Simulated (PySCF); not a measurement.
# CH5BCl2OSi: the cost of one run

The runs use PySCF 2.14.0, with density-fitted response routines of our own; the level of theory stands in each step. All values are computed, except where a source is named. Atoms are numbered from 0 throughout.

### 1 Starting geometry

11 atoms, charge 0, multiplicity 1; geometry from: PBE0-D3(BJ)/def2-SVP.

Bonds of the start (Å): C0–O1 1.40, O1–Si2 1.67, Si2–B3 2.01, B3–Cl4 1.75, B3–Cl5 1.74, C0–H6 1.11, C0–H7 1.10, C0–H8 1.11, Si2–H9 1.50, Si2–H10 1.50.

### 2 X-ray photoelectron lines: SCAN, X2C

What the job is given:

```
{"job": {"kind": "xps"}, "charge": 0, "multiplicity": 1}
C      1.991988     0.357146    -0.315270
O      0.602741     0.384719    -0.483285
Si    -0.482944    -0.299541     0.578322
B     -2.328195    -0.100911    -0.206048
Cl    -3.680430    -0.834813     0.631505
Cl    -2.626340     0.779581    -1.678763
H      2.377878    -0.673979    -0.203772
H      2.464974     0.801153    -1.204358
H      2.314097     0.938535     0.568535
H     -0.426375     0.368688     1.921119
H     -0.167508    -1.750312     0.797144
```

With the program's defaults for keys left out, this is: delta-SCF UKS SCAN, pcX-2 on the ionised atom, pcseg-1 elsewhere, spin-free X2C.

Started as:

```bash
$ OMP_NUM_THREADS=1 python probes_run.py task.json out
```

The driver reads the jobs from task.json and runs them one after another.

**Question.** How long does this first job take on 1 thread of Intel Xeon Platinum 8488C, shared host, and how much memory does it need?

About 46 s, with a peak of 0.64 GiB.
